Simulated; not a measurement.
**The first electron to leave Og³⁷⁺**

Og³⁷⁺ stands in [Xe] 4f14 5d10 5f(5/2: 3, 7/2: 0). From which sub-shell is an electron easiest to take? Each removal is a run of its own. The parent's configuration is the lowest that an earlier search found at this level.

Method: Dirac Kohn-Sham, BLYP, spin-unpolarised, spherical densities, finite nucleus. Code: a radial shooting solver on a logarithmic mesh, Libxc functionals.

## Step 1: The atom as given

| Quantity | Value |
| --- | --- |
| element | oganesson (Z = 118) |
| charge | +37 |
| electrons | 81 |
| configuration | [Xe] 4f14 5d10 5f(5/2: 3, 7/2: 0) |
| nuclear rms radius | 6.1352 fm |

In the logs a row gives level, spin channel, occupation and eigenvalue; Etot, Ekin, Encl (electron-nucleus), Eh (Hartree) and Exc are energies, all in hartree; err is the last residual, it the number of iterations.

A shell typed twice in an input gives the lower j, then the higher j.

## Step 2: The parent, Og³⁷⁺

From an earlier run at this level the parent has E = -54212.279023 hartree and these outer levels (eV):

| level | occupation | energy (eV) |
| --- | --- | --- |
| 4f7/2 | 8 | -2359.6 |
| 5s1/2 | 2 | -2085.8 |
| 5p1/2 | 2 | -1964.9 |
| 5p3/2 | 4 | -1623.1 |
| 5d3/2 | 4 | -1438.6 |
| 5d5/2 | 6 | -1387.8 |
| 5f5/2 | 3 | -1160.6 |
| 5f7/2 | 0 | -1146.5 |

## Step 3: Remove 5f5/2: [Xe] 4f14 5d10 5f(5/2: 2, 7/2: 0)

Settings of this run:

```text
Z 118
configuration [Xe] 4f14 5d10 5f2 5f0
relativity Dirac
functional b88,lyp
spin unpolarised
j_filling energy
nucleus finite rms 6.1352 fm
c 137.035999084
```

Standard output:

```text
1s1/2   1   2.0000       -8187.23332757
2s1/2   1   2.0000       -1745.20502948
2p1/2   1   2.0000       -1712.86341915
2p3/2   1   4.0000       -1169.75192559
3s1/2   1   2.0000        -506.17809834
3p1/2   1   2.0000        -488.13114319
3p3/2   1   4.0000        -355.36501258
3d3/2   1   4.0000        -324.91094611
3d5/2   1   6.0000        -303.92375784
4s1/2   1   2.0000        -179.06088362
4p1/2   1   2.0000        -169.72605119
4p3/2   1   4.0000        -130.76966277
4d3/2   1   4.0000        -115.79433523
4d5/2   1   6.0000        -109.86733381
4f5/2   1   6.0000         -90.45741313
4f7/2   1   8.0000         -88.65971578
5s1/2   1   2.0000         -78.42356764
5p1/2   1   2.0000         -73.97631718
5p3/2   1   4.0000         -61.31903154
5d3/2   1   4.0000         -54.52179367
5d5/2   1   6.0000         -52.62927105
5f5/2   1   2.0000         -44.26308571
5f7/2   1   0.0000         -43.73382303
Etot -54168.82345355091
Ekin 83107.03810330993
Encl -151662.72525226133
Eh 15122.205853408672
Exc -735.342158008176
err 2.181704938145951e-08
it 14
```

E − E(parent) = 1182.5 eV.

## Step 4: Remove 5d5/2: [Xe] 4f14 5d(3/2: 4, 5/2: 5) 5f(5/2: 3, 7/2: 0)

Settings, as their differences from step 3:

```diff
@@ -1,3 +1,3 @@
 Z 118
-configuration [Xe] 4f14 5d10 5f2 5f0
+configuration [Xe] 4f14 5d4 5d5 5f3 5f0
 relativity Dirac
```

Standard output:

```text
1s1/2   1   2.0000       -8187.40830861
2s1/2   1   2.0000       -1745.35470446
2p1/2   1   2.0000       -1713.02611605
2p3/2   1   4.0000       -1169.89102878
3s1/2   1   2.0000        -506.21881094
3p1/2   1   2.0000        -488.18147627
3p3/2   1   4.0000        -355.39728539
3d3/2   1   4.0000        -324.95647390
3d5/2   1   6.0000        -303.96224247
4s1/2   1   2.0000        -179.09306054
4p1/2   1   2.0000        -169.75899866
4p3/2   1   4.0000        -130.80281396
4d3/2   1   4.0000        -115.82872677
4d5/2   1   6.0000        -109.90101714
4f5/2   1   6.0000         -90.48068593
4f7/2   1   8.0000         -88.68324191
5s1/2   1   2.0000         -78.44920914
5p1/2   1   2.0000         -74.00215014
5p3/2   1   4.0000         -61.34075928
5d3/2   1   4.0000         -54.54340541
5d5/2   1   5.0000         -52.64988355
5f5/2   1   3.0000         -44.28062469
5f7/2   1   0.0000         -43.75099111
Etot -54160.455730620866
Ekin 83098.75799000252
Encl -151642.59424022434
Eh 15118.527291621087
Exc -735.146772020132
err 2.168575248011252e-08
it 14
```

E − E(parent) = 1410.2 eV.

## Step 5: Remove 5d3/2: [Xe] 4f14 5d(3/2: 3, 5/2: 6) 5f(5/2: 3, 7/2: 0)

Settings, as their differences from step 4:

```diff
@@ -1,3 +1,3 @@
 Z 118
-configuration [Xe] 4f14 5d4 5d5 5f3 5f0
+configuration [Xe] 4f14 5d3 5d6 5f3 5f0
 relativity Dirac
```

Standard output:

```text
1s1/2   1   2.0000       -8187.51046907
2s1/2   1   2.0000       -1745.44057048
2p1/2   1   2.0000       -1713.11857169
2p3/2   1   4.0000       -1169.97360721
3s1/2   1   2.0000        -506.28211624
3p1/2   1   2.0000        -488.24623659
3p3/2   1   4.0000        -355.45873185
3d3/2   1   4.0000        -325.01881650
3d5/2   1   6.0000        -304.02327562
4s1/2   1   2.0000        -179.14625457
4p1/2   1   2.0000        -169.81272024
4p3/2   1   4.0000        -130.85356042
4d3/2   1   4.0000        -115.87983960
4d5/2   1   6.0000        -109.95117829
4f5/2   1   6.0000         -90.53140736
4f7/2   1   8.0000         -88.73359857
5s1/2   1   2.0000         -78.48551183
5p1/2   1   2.0000         -74.03835830
5p3/2   1   4.0000         -61.36926625
5d3/2   1   3.0000         -54.57107786
5d5/2   1   6.0000         -52.67588730
5f5/2   1   3.0000         -44.30563385
5f7/2   1   0.0000         -43.77534298
Etot -54158.561374319324
Ekin 83092.87332270216
Encl -151630.67471420486
Eh 15114.27736951676
Exc -735.0373523333868
err 2.1802397992169746e-08
it 14
```

E − E(parent) = 1461.7 eV.

## Step 6: Remove 5p3/2: [Kr] 4d10 4f14 5s2 5p(1/2: 2, 3/2: 3) 5d10 5f(5/2: 3, 7/2: 0)

Settings, as their differences from step 5:

```diff
@@ -1,3 +1,3 @@
 Z 118
-configuration [Xe] 4f14 5d3 5d6 5f3 5f0
+configuration [Kr] 4d10 4f14 5s2 5p2 5p3 5d10 5f3 5f0
 relativity Dirac
```

Standard output:

```text
1s1/2   1   2.0000       -8187.62909835
2s1/2   1   2.0000       -1745.45955875
2p1/2   1   2.0000       -1713.16218408
2p3/2   1   4.0000       -1169.98478624
3s1/2   1   2.0000        -506.29670465
3p1/2   1   2.0000        -488.26155631
3p3/2   1   4.0000        -355.47576188
3d3/2   1   4.0000        -325.02661709
3d5/2   1   6.0000        -304.03245043
4s1/2   1   2.0000        -179.17033986
4p1/2   1   2.0000        -169.83702669
4p3/2   1   4.0000        -130.87879856
4d3/2   1   4.0000        -115.90307544
4d5/2   1   6.0000        -109.97464428
4f5/2   1   6.0000         -90.55520291
4f7/2   1   8.0000         -88.75765363
5s1/2   1   2.0000         -78.50615305
5p1/2   1   2.0000         -74.05903962
5p3/2   1   3.0000         -61.38562905
5d3/2   1   4.0000         -54.58652608
5d5/2   1   6.0000         -52.69050329
5f5/2   1   3.0000         -44.32014216
5f7/2   1   0.0000         -43.78955095
Etot -54151.76272864134
Ekin 83085.03367921436
Encl -151614.41247838846
Eh 15112.530922070937
Exc -734.9148515381814
err 2.171377133418587e-08
it 14
```

E − E(parent) = 1646.7 eV.

## Step 7: What came out

| case | final configuration | Δ-SCF (eV) | −ε of the level emptied (eV) |
| --- | --- | --- | --- |
| remove 5f5/2 | [Xe] 4f14 5d10 5f(5/2: 2, 7/2: 0) | 1182.5 | 1160.6 |
| remove 5d5/2 | [Xe] 4f14 5d(3/2: 4, 5/2: 5) 5f(5/2: 3, 7/2: 0) | 1410.2 | 1387.8 |
| remove 5d3/2 | [Xe] 4f14 5d(3/2: 3, 5/2: 6) 5f(5/2: 3, 7/2: 0) | 1461.7 | 1438.6 |
| remove 5p3/2 | [Kr] 4d10 4f14 5s2 5p(1/2: 2, 3/2: 3) 5d10 5f(5/2: 3, 7/2: 0) | 1646.7 | 1623.1 |

In words: Removal from 5f5/2 costs least (1182.5 eV), ahead of 5d5/2 (1410.2 eV). 5f5/2 is also the highest occupied level of the parent.

Cost: 5 timed runs behind this took 0.11 to 0.17 s of wall time each (median 0.12 s), on one thread (processor not recorded).
